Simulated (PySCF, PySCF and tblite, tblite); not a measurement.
# C8H14: conformers and averaged spectra, part 2 of 3

PySCF and tblite. Atoms count from 0.

## Step 5: Shieldings, conformer 1: B3LYP/pcSseg-1 in dichloromethane

The job: settings as JSON, then the geometry in Å.

```
{"job": {"xc": "B3LYP", "basis": "pcSseg-1", "solvent": "dichloromethane", "kind": "nmr", "pop": true}, "charge": 0, "multiplicity": 1}
C     -2.778625    -0.273523    -0.233480
C     -1.437293    -0.832129     0.226503
C     -0.244527    -0.175444    -0.478055
C      0.036713     1.247268     0.040446
C      1.070053     1.102085     1.167302
C      1.829464    -0.162636     0.835289
C      2.329286    -0.294309    -0.572131
C      1.033091    -0.935390    -0.171927
H     -2.851288     0.792605    -0.032817
H     -2.907408    -0.427518    -1.302962
H     -3.594381    -0.772410     0.284979
H     -1.331907    -0.700571     1.304990
H     -1.418123    -1.905403     0.021253
H     -0.445404    -0.160317    -1.554905
H      0.444263     1.860781    -0.763089
H     -0.870114     1.734600     0.393959
H      1.721217     1.975551     1.230449
H      0.574205     0.982649     2.132931
H      2.371520    -0.647511     1.634600
H      2.311307     0.569607    -1.217328
H      3.174468    -0.944242    -0.745511
H      0.973071    -2.014357    -0.146366
```

The log of the run:

```text
coarse grid: 17368 points
cycle   1  E = -313.0810802691  dE =  9.897e-01  |g| = 5.154e-01  |ddm| = 4.096e+00
cycle   2  E = -313.0467077063  dE =  3.437e-02  |g| = 6.429e-01  |ddm| = 1.106e+00
cycle   3  E = -313.1554849708  dE = -1.088e-01  |g| = 5.060e-02  |ddm| = 6.781e-01
cycle   4  E = -313.1558989148  dE = -4.139e-04  |g| = 2.349e-02  |ddm| = 7.181e-02
cycle   5  E = -313.1560195934  dE = -1.207e-04  |g| = 6.816e-03  |ddm| = 2.502e-02
cycle   6  E = -313.1560308519  dE = -1.126e-05  |g| = 6.836e-04  |ddm| = 6.007e-03
cycle   7  E = -313.1560309491  dE = -9.714e-08  |g| = 2.379e-04  |ddm| = 7.342e-04
final grid: 164872 points
cycle   8  E = -313.2237807360  dE = -7.392e-05  |g| = 7.666e-03  |ddm| = 4.483e-02
cycle   9  E = -313.2237719094  dE =  8.827e-06  |g| = 9.709e-03  |ddm| = 1.628e-02
cycle  10  E = -313.2237961011  dE = -2.419e-05  |g| = 5.037e-04  |ddm| = 9.400e-03
cycle  11  E = -313.2237961421  dE = -4.104e-08  |g| = 2.704e-04  |ddm| = 7.639e-04
cycle  12  E = -313.2237961592  dE = -1.707e-08  |g| = 4.377e-05  |ddm| = 2.437e-04
cycle  13  E = -313.2237961596  dE = -4.460e-10  |g| = 8.154e-06  |ddm| = 4.915e-05
converged SCF energy = -313.2237961596

GIAO shielding tensors (ppm)
atom      isotropic    diamagn.    paramagn.     s11        s22        s33       span
  0 C      166.685     245.117     -78.432    151.922    164.396    183.736     31.813
  1 C      148.341     247.047     -98.705    131.669    146.944    166.411     34.742
  2 C      133.087     244.962    -111.875    117.518    126.802    154.942     37.423
  3 C      155.130     248.518     -93.388    130.941    156.870    177.580     46.639
  4 C      152.112     246.060     -93.948    126.784    157.219    172.333     45.548
  5 C      161.800     254.056     -92.256    122.613    153.489    209.298     86.685
  6 C      173.604     255.000     -81.396    155.561    164.913    200.339     44.778
  7 C      153.736     247.718     -93.982    117.467    136.344    207.399     89.932
  8 H       30.707      30.417       0.290     25.610     30.807     35.704     10.095
  9 H       31.017      29.522       1.494     26.713     28.982     37.354     10.641
 10 H       30.693      27.442       3.251     25.977     27.761     38.341     12.364
 11 H       30.747      32.917      -2.170     25.913     31.912     34.417      8.504
 12 H       30.356      31.974      -1.617     24.622     30.943     35.504     10.882
 13 H       30.105      33.458      -3.353     25.735     29.264     35.316      9.582
 14 H       30.568      32.310      -1.742     26.431     27.477     37.796     11.365
 15 H       30.416      32.484      -2.068     25.029     29.752     36.467     11.438
 16 H       30.102      29.166       0.936     25.381     27.320     37.604     12.224
 17 H       29.932      31.234      -1.303     25.212     27.571     37.013     11.800
 18 H       30.544      31.887      -1.343     24.086     26.805     40.743     16.656
 19 H       31.819      32.781      -0.962     24.770     31.933     38.755     13.985
 20 H       31.457      30.748       0.709     25.491     26.681     42.198     16.707
 21 H       30.793      32.750      -1.957     23.978     28.650     39.751     15.773
```

Run time: 30 s. Hardware: 1 thread of INTEL XEON PLATINUM 8581C at 2.30GHz, shared host; peak memory 1.1 GiB.

In short: HOMO -7.35 eV, LUMO 1.28 eV; dipole 0.24 D.

## Step 6: Shieldings, conformer 2: B3LYP/pcSseg-1 in dichloromethane

The job: settings as JSON, then the geometry in Å.

```
{"job": {"xc": "B3LYP", "basis": "pcSseg-1", "solvent": "dichloromethane", "kind": "nmr", "pop": false}, "charge": 0, "multiplicity": 1}
C      2.758043     0.046764    -0.117509
C      1.502697    -0.590142     0.467150
C      0.279661    -0.449972    -0.447322
C     -0.908572    -1.291600     0.057473
C     -1.739239    -0.368561     0.959826
C     -1.474098     1.022960     0.430579
C     -1.597412     1.212321    -1.052017
C     -0.251301     0.971067    -0.435109
H      2.991841    -0.393560    -1.084760
H      2.630609     1.117638    -0.253062
H      3.606071    -0.111575     0.545143
H      1.698050    -1.652534     0.632299
H      1.278709    -0.137705     1.435177
H      0.566100    -0.762178    -1.457545
H     -1.510813    -1.625840    -0.787484
H     -0.572731    -2.180129     0.590961
H     -2.798643    -0.629291     0.936966
H     -1.398594    -0.433855     1.995225
H     -1.679115     1.857112     1.086527
H     -2.053498     0.435247    -1.644452
H     -1.807823     2.208338    -1.413523
H      0.469649     1.774880    -0.445392
```

The log of the run:

```text
coarse grid: 17368 points
cycle   1  E = -313.0806121752  dE =  9.892e-01  |g| = 5.158e-01  |ddm| = 4.095e+00
cycle   2  E = -313.0459876754  dE =  3.462e-02  |g| = 6.438e-01  |ddm| = 1.107e+00
cycle   3  E = -313.1551408820  dE = -1.092e-01  |g| = 5.158e-02  |ddm| = 6.824e-01
cycle   4  E = -313.1555656402  dE = -4.248e-04  |g| = 2.458e-02  |ddm| = 7.428e-02
cycle   5  E = -313.1557000702  dE = -1.344e-04  |g| = 6.482e-03  |ddm| = 2.574e-02
cycle   6  E = -313.1557102392  dE = -1.017e-05  |g| = 5.868e-04  |ddm| = 5.674e-03
cycle   7  E = -313.1557103090  dE = -6.979e-08  |g| = 2.163e-04  |ddm| = 6.820e-04
final grid: 164872 points
cycle   8  E = -313.2235336244  dE = -6.861e-05  |g| = 7.964e-03  |ddm| = 4.224e-02
cycle   9  E = -313.2235232523  dE =  1.037e-05  |g| = 1.025e-02  |ddm| = 1.719e-02
cycle  10  E = -313.2235502435  dE = -2.699e-05  |g| = 5.701e-04  |ddm| = 1.018e-02
cycle  11  E = -313.2235503006  dE = -5.714e-08  |g| = 2.702e-04  |ddm| = 7.856e-04
cycle  12  E = -313.2235503178  dE = -1.721e-08  |g| = 3.901e-05  |ddm| = 2.359e-04
cycle  13  E = -313.2235503182  dE = -3.497e-10  |g| = 5.787e-06  |ddm| = 4.464e-05
converged SCF energy = -313.2235503182

GIAO shielding tensors (ppm)
atom      isotropic    diamagn.    paramagn.     s11        s22        s33       span
  0 C      166.490     245.381     -78.891    151.760    164.610    183.101     31.341
  1 C      146.640     247.059    -100.418    126.691    146.610    166.621     39.930
  2 C      133.322     245.230    -111.908    118.000    132.614    149.353     31.354
  3 C      149.279     248.695     -99.416    119.204    153.669    174.963     55.759
  4 C      151.722     246.184     -94.462    127.660    156.937    170.569     42.909
  5 C      161.992     253.510     -91.518    122.802    153.803    209.371     86.569
  6 C      173.737     254.981     -81.244    156.340    164.989    199.881     43.541
  7 C      157.745     247.962     -90.216    118.525    149.910    204.801     86.276
  8 H       30.934      29.549       1.384     26.806     28.867     37.128     10.321
  9 H       30.518      30.770      -0.252     25.468     30.780     35.307      9.839
 10 H       30.622      27.673       2.949     25.915     27.713     38.237     12.322
 11 H       30.481      31.791      -1.310     24.592     30.672     36.178     11.586
 12 H       30.528      32.904      -2.375     25.612     31.922     34.051      8.440
 13 H       30.095      33.394      -3.299     26.191     28.728     35.367      9.176
 14 H       30.274      32.024      -1.749     26.365     27.169     37.288     10.922
 15 H       30.649      31.772      -1.123     26.120     28.900     36.928     10.808
 16 H       30.100      28.977       1.123     25.472     27.209     37.617     12.145
 17 H       29.925      31.155      -1.229     25.546     27.220     37.010     11.463
 18 H       30.556      32.117      -1.560     24.154     26.853     40.663     16.509
 19 H       31.785      32.933      -1.148     24.757     31.705     38.892     14.134
 20 H       31.429      31.186       0.243     25.454     26.754     42.078     16.624
 21 H       30.506      33.258      -2.752     22.938     29.605     38.976     16.039
```

Run time: 27 s. Hardware: 1 thread of INTEL XEON PLATINUM 8581C at 2.30GHz, shared host; peak memory 1.1 GiB.

In short: HOMO -7.35 eV, LUMO 1.34 eV; dipole 0.25 D.

## Step 7: Shieldings, conformer 3: B3LYP/pcSseg-1 in dichloromethane

The job: settings as JSON, then the geometry in Å.

```
{"job": {"xc": "B3LYP", "basis": "pcSseg-1", "solvent": "dichloromethane", "kind": "nmr", "pop": false}, "charge": 0, "multiplicity": 1}
C      2.036362     0.174523     0.952316
C      1.731621     0.560718    -0.489931
C      0.285574     0.290053    -0.925153
C     -0.136234    -1.187289    -0.788625
C     -0.942702    -1.313228     0.514128
C     -1.454898     0.080811     0.797837
C     -2.163276     0.775153    -0.326070
C     -0.710411     1.048854    -0.069764
H      1.953691    -0.899593     1.093506
H      3.051204     0.470848     1.210193
H      1.350656     0.667078     1.636328
H      1.932690     1.627332    -0.621927
H      2.405438     0.017179    -1.157130
H      0.202742     0.602072    -1.973096
H     -0.760321    -1.468735    -1.637250
H      0.729958    -1.847800    -0.791389
H     -1.754661    -2.035631     0.410759
H     -0.308040    -1.641300     1.338867
H     -1.728612     0.315946     1.816645
H     -2.439704     0.204486    -1.198712
H     -2.872945     1.549068    -0.072865
H     -0.418544     2.028841     0.280483
```

The log of the run:

```text
coarse grid: 17368 points
cycle   1  E = -313.0765660518  dE =  9.906e-01  |g| = 5.191e-01  |ddm| = 4.096e+00
cycle   2  E = -313.0355654569  dE =  4.100e-02  |g| = 6.667e-01  |ddm| = 1.123e+00
cycle   3  E = -313.1514541232  dE = -1.159e-01  |g| = 5.669e-02  |ddm| = 7.061e-01
cycle   4  E = -313.1520076935  dE = -5.536e-04  |g| = 2.333e-02  |ddm| = 7.731e-02
cycle   5  E = -313.1521234979  dE = -1.158e-04  |g| = 7.566e-03  |ddm| = 2.456e-02
cycle   6  E = -313.1521372827  dE = -1.378e-05  |g| = 6.260e-04  |ddm| = 6.599e-03
cycle   7  E = -313.1521373597  dE = -7.698e-08  |g| = 2.531e-04  |ddm| = 7.090e-04
final grid: 164872 points
cycle   8  E = -313.2216594034  dE = -8.046e-05  |g| = 7.971e-03  |ddm| = 4.588e-02
cycle   9  E = -313.2216484663  dE =  1.094e-05  |g| = 1.039e-02  |ddm| = 1.685e-02
cycle  10  E = -313.2216759425  dE = -2.748e-05  |g| = 6.212e-04  |ddm| = 1.009e-02
cycle  11  E = -313.2216760121  dE = -6.957e-08  |g| = 2.762e-04  |ddm| = 8.852e-04
cycle  12  E = -313.2216760294  dE = -1.730e-08  |g| = 5.800e-05  |ddm| = 2.462e-04
cycle  13  E = -313.2216760302  dE = -7.922e-10  |g| = 7.440e-06  |ddm| = 6.178e-05
converged SCF energy = -313.2216760302

GIAO shielding tensors (ppm)
atom      isotropic    diamagn.    paramagn.     s11        s22        s33       span
  0 C      171.223     247.989     -76.766    161.571    171.143    180.955     19.384
  1 C      147.303     245.842     -98.539    133.467    144.089    164.352     30.885
  2 C      135.895     244.721    -108.826    119.508    137.253    150.923     31.414
  3 C      152.112     248.391     -96.279    118.706    162.194    175.436     56.731
  4 C      148.713     245.941     -97.228    125.165    156.213    164.761     39.597
  5 C      158.725     251.514     -92.789    116.837    152.968    206.370     89.533
  6 C      172.212     255.516     -83.303    153.694    162.891    200.053     46.359
  7 C      155.630     248.641     -93.011    115.905    143.230    207.755     91.850
  8 H       30.973      31.773      -0.800     26.241     30.927     35.751      9.510
  9 H       30.867      28.331       2.536     25.961     27.846     38.794     12.832
 10 H       30.743      32.404      -1.661     25.704     32.213     34.313      8.609
 11 H       30.133      30.799      -0.666     25.229     28.666     36.503     11.274
 12 H       30.337      30.534      -0.197     25.524     28.608     36.878     11.353
 13 H       29.550      32.003      -2.453     25.028     28.026     35.595     10.566
 14 H       30.244      31.630      -1.386     25.933     27.091     37.709     11.776
 15 H       30.465      31.918      -1.453     26.474     28.389     36.532     10.058
 16 H       30.073      29.354       0.719     25.458     27.097     37.665     12.206
 17 H       29.969      31.625      -1.656     26.001     27.806     36.099     10.098
 18 H       30.457      31.927      -1.470     24.422     26.768     40.179     15.757
 19 H       31.924      32.765      -0.840     24.925     31.802     39.046     14.121
 20 H       31.356      31.042       0.314     25.330     26.727     42.012     16.682
 21 H       30.847      32.930      -2.083     24.274     28.548     39.720     15.447
```

Wall time 27 s (1 thread of INTEL XEON PLATINUM 8581C at 2.30GHz, shared host); peak memory 1 GiB.

Key values: HOMO -7.32 eV, LUMO 1.27 eV; dipole 0.22 D.

## Step 8: Shieldings, conformer 4: B3LYP/pcSseg-1 in dichloromethane

The job: settings as JSON, then the geometry in Å.

```
{"job": {"xc": "B3LYP", "basis": "pcSseg-1", "solvent": "dichloromethane", "kind": "nmr", "pop": false}, "charge": 0, "multiplicity": 1}
C      2.770722     0.015420    -0.130452
C      1.573898    -0.926196    -0.065201
C      0.261954    -0.220488    -0.405255
C     -0.909454    -1.207089    -0.566897
C     -2.175531    -0.429307    -0.182171
C     -1.697236     0.600771     0.825967
C     -1.099720     1.858856     0.272094
C     -0.207943     0.729598     0.688930
H      2.644185     0.849398     0.555577
H      3.685407    -0.510798     0.133370
H      2.883398     0.416831    -1.135338
H      1.726471    -1.746933    -0.770472
H      1.500198    -1.358399     0.935660
H      0.400711     0.333298    -1.340816
H     -0.964999    -1.619142    -1.574131
H     -0.769228    -2.035696     0.130422
H     -2.606831     0.059416    -1.058553
H     -2.934080    -1.085092     0.243842
H     -2.186627     0.632978     1.788564
H     -1.214363     2.057873    -0.783514
H     -1.121105     2.747787     0.886025
H      0.429765     0.856301     1.551499
```

The log of the run:

```text
coarse grid: 17368 points
cycle   1  E = -313.0769732914  dE =  9.782e-01  |g| = 5.127e-01  |ddm| = 4.092e+00
cycle   2  E = -313.0464300744  dE =  3.054e-02  |g| = 6.277e-01  |ddm| = 1.098e+00
cycle   3  E = -313.1510500835  dE = -1.046e-01  |g| = 4.758e-02  |ddm| = 6.613e-01
cycle   4  E = -313.1513980465  dE = -3.480e-04  |g| = 2.450e-02  |ddm| = 7.006e-02
cycle   5  E = -313.1515327607  dE = -1.347e-04  |g| = 6.093e-03  |ddm| = 2.565e-02
cycle   6  E = -313.1515416335  dE = -8.873e-06  |g| = 6.069e-04  |ddm| = 5.337e-03
final grid: 164872 points
cycle   7  E = -313.2198981791  dE = -7.218e-05  |g| = 7.698e-03  |ddm| = 4.414e-02
cycle   8  E = -313.2198900157  dE =  8.163e-06  |g| = 9.597e-03  |ddm| = 1.652e-02
cycle   9  E = -313.2199138433  dE = -2.383e-05  |g| = 4.724e-04  |ddm| = 9.316e-03
cycle  10  E = -313.2199138785  dE = -3.518e-08  |g| = 2.680e-04  |ddm| = 7.479e-04
cycle  11  E = -313.2199138953  dE = -1.675e-08  |g| = 4.014e-05  |ddm| = 2.379e-04
cycle  12  E = -313.2199138956  dE = -3.665e-10  |g| = 7.155e-06  |ddm| = 4.380e-05
converged SCF energy = -313.2199138956

GIAO shielding tensors (ppm)
atom      isotropic    diamagn.    paramagn.     s11        s22        s33       span
  0 C      164.905     245.323     -80.417    151.527    160.044    183.146     31.619
  1 C      147.036     245.908     -98.873    133.736    142.743    164.627     30.891
  2 C      128.193     246.389    -118.197    110.695    128.109    145.775     35.080
  3 C      135.223     246.810    -111.586     89.668    152.825    163.178     73.510
  4 C      146.869     247.878    -101.008    124.243    145.619    170.746     46.502
  5 C      158.089     255.034     -96.945    108.200    156.194    209.873    101.674
  6 C      157.962     253.938     -95.976    134.009    148.290    191.587     57.578
  7 C      153.319     247.432     -94.113    109.290    142.941    207.727     98.437
  8 H       30.554      30.783      -0.229     25.954     30.840     34.868      8.914
  9 H       30.582      27.343       3.239     25.908     27.655     38.181     12.273
 10 H       30.820      29.708       1.112     26.842     28.828     36.789      9.947
 11 H       30.250      30.995      -0.745     24.728     30.323     35.698     10.969
 12 H       30.594      32.232      -1.639     26.420     30.625     34.736      8.316
 13 H       30.479      34.066      -3.587     27.548     29.207     34.681      7.133
 14 H       29.971      30.995      -1.024     24.892     28.226     36.797     11.905
 15 H       30.180      32.294      -2.114     24.719     30.888     34.934     10.215
 16 H       30.516      30.068       0.448     25.524     28.763     37.261     11.737
 17 H       29.738      29.778      -0.040     25.124     27.378     36.714     11.590
 18 H       30.366      32.485      -2.119     23.917     27.077     40.104     16.187
 19 H       32.001      32.866      -0.864     26.388     31.089     38.527     12.139
 20 H       30.818      31.239      -0.421     25.400     26.190     40.864     15.464
 21 H       30.727      33.508      -2.781     24.028     29.403     38.749     14.720
```

Run time: 27 s. Hardware: 1 thread of INTEL XEON PLATINUM 8581C at 2.30GHz, shared host; peak memory 1.1 GiB.

This run: HOMO -7.30 eV, LUMO 1.38 eV; dipole 0.24 D.

## Step 9: Shieldings, conformer 5: B3LYP/pcSseg-1 in dichloromethane

The job: settings as JSON, then the geometry in Å.

```
{"job": {"xc": "B3LYP", "basis": "pcSseg-1", "solvent": "dichloromethane", "kind": "nmr", "pop": false}, "charge": 0, "multiplicity": 1}
C      2.774017    -0.520085     0.276501
C      1.538886     0.101738     0.917270
C      0.382599     0.260958    -0.069340
C     -0.158383    -1.083670    -0.590681
C     -1.656169    -0.873988    -0.859006
C     -2.070812     0.231353     0.095416
C     -1.780464     1.635015    -0.342236
C     -0.829179     0.925389     0.572489
H      3.589351    -0.570116     0.994780
H      2.563092    -1.527960    -0.071744
H      3.102071     0.075254    -0.573069
H      1.212103    -0.516847     1.756746
H      1.799922     1.086818     1.312322
H      0.731981     0.865871    -0.914010
H      0.370462    -1.425829    -1.479352
H     -0.036369    -1.837851     0.189281
H     -1.823414    -0.571110    -1.895006
H     -2.222877    -1.787782    -0.682660
H     -2.910371     0.048909     0.750282
H     -1.478866     1.798097    -1.366602
H     -2.382922     2.433391     0.066444
H     -0.725068     1.271831     1.590724
```

The log of the run:

```text
coarse grid: 17368 points
cycle   1  E = -313.0768286669  dE =  9.774e-01  |g| = 5.129e-01  |ddm| = 4.092e+00
cycle   2  E = -313.0459913439  dE =  3.084e-02  |g| = 6.289e-01  |ddm| = 1.103e+00
cycle   3  E = -313.1509494241  dE = -1.050e-01  |g| = 4.576e-02  |ddm| = 6.631e-01
cycle   4  E = -313.1512740040  dE = -3.246e-04  |g| = 2.298e-02  |ddm| = 6.641e-02
cycle   5  E = -313.1513896533  dE = -1.156e-04  |g| = 6.498e-03  |ddm| = 2.450e-02
cycle   6  E = -313.1513997934  dE = -1.014e-05  |g| = 6.725e-04  |ddm| = 5.710e-03
cycle   7  E = -313.1513998858  dE = -9.245e-08  |g| = 2.426e-04  |ddm| = 7.219e-04
final grid: 164872 points
cycle   8  E = -313.2198086728  dE = -6.752e-05  |g| = 8.153e-03  |ddm| = 4.311e-02
cycle   9  E = -313.2197987311  dE =  9.942e-06  |g| = 1.030e-02  |ddm| = 1.805e-02
cycle  10  E = -313.2198261544  dE = -2.742e-05  |g| = 5.103e-04  |ddm| = 1.025e-02
cycle  11  E = -313.2198261988  dE = -4.439e-08  |g| = 2.613e-04  |ddm| = 7.028e-04
cycle  12  E = -313.2198262148  dE = -1.603e-08  |g| = 3.724e-05  |ddm| = 2.264e-04
cycle  13  E = -313.2198262151  dE = -3.126e-10  |g| = 7.548e-06  |ddm| = 4.233e-05
converged SCF energy = -313.2198262151

GIAO shielding tensors (ppm)
atom      isotropic    diamagn.    paramagn.     s11        s22        s33       span
  0 C      165.911     245.197     -79.285    153.043    162.145    182.546     29.502
  1 C      146.065     245.777     -99.712    134.416    140.602    163.176     28.759
  2 C      128.733     246.609    -117.876    109.761    119.225    157.214     47.453
  3 C      137.600     247.478    -109.878    102.431    148.664    161.705     59.274
  4 C      146.311     247.205    -100.893    122.345    145.769    170.819     48.474
  5 C      158.705     254.405     -95.700    110.058    156.115    209.943     99.885
  6 C      158.154     254.516     -96.362    134.153    148.149    192.158     58.005
  7 C      151.025     246.982     -95.957    101.004    143.294    208.778    107.775
  8 H       30.663      27.174       3.490     26.036     27.714     38.239     12.202
  9 H       30.877      30.227       0.649     26.063     30.903     35.664      9.601
 10 H       31.032      29.675       1.357     26.860     29.245     36.989     10.129
 11 H       30.637      32.373      -1.737     26.462     30.960     34.488      8.026
 12 H       29.869      31.327      -1.458     24.440     29.991     35.177     10.737
 13 H       30.374      33.843      -3.469     25.941     30.701     34.481      8.539
 14 H       29.873      31.983      -2.110     24.234     29.301     36.083     11.849
 15 H       30.361      33.051      -2.690     24.693     31.335     35.056     10.363
 16 H       30.451      30.095       0.356     25.352     28.850     37.151     11.799
 17 H       29.660      30.064      -0.405     24.938     27.497     36.544     11.606
 18 H       30.395      32.119      -1.724     23.998     26.989     40.199     16.201
 19 H       31.995      32.678      -0.684     26.152     31.391     38.441     12.289
 20 H       30.842      30.852      -0.009     25.280     26.214     41.032     15.752
 21 H       30.773      32.910      -2.137     24.041     29.147     39.131     15.091
```

Run time: 28 s. Hardware: 1 thread of INTEL XEON PLATINUM 8581C at 2.30GHz, shared host; peak memory 1.1 GiB.

In short: HOMO -7.31 eV, LUMO 1.40 eV; dipole 0.22 D.

[end of part 2 of 3]

Hardware for the timed runs behind this: one thread of Intel Xeon Platinum 8581C. The machines were shared with other jobs.
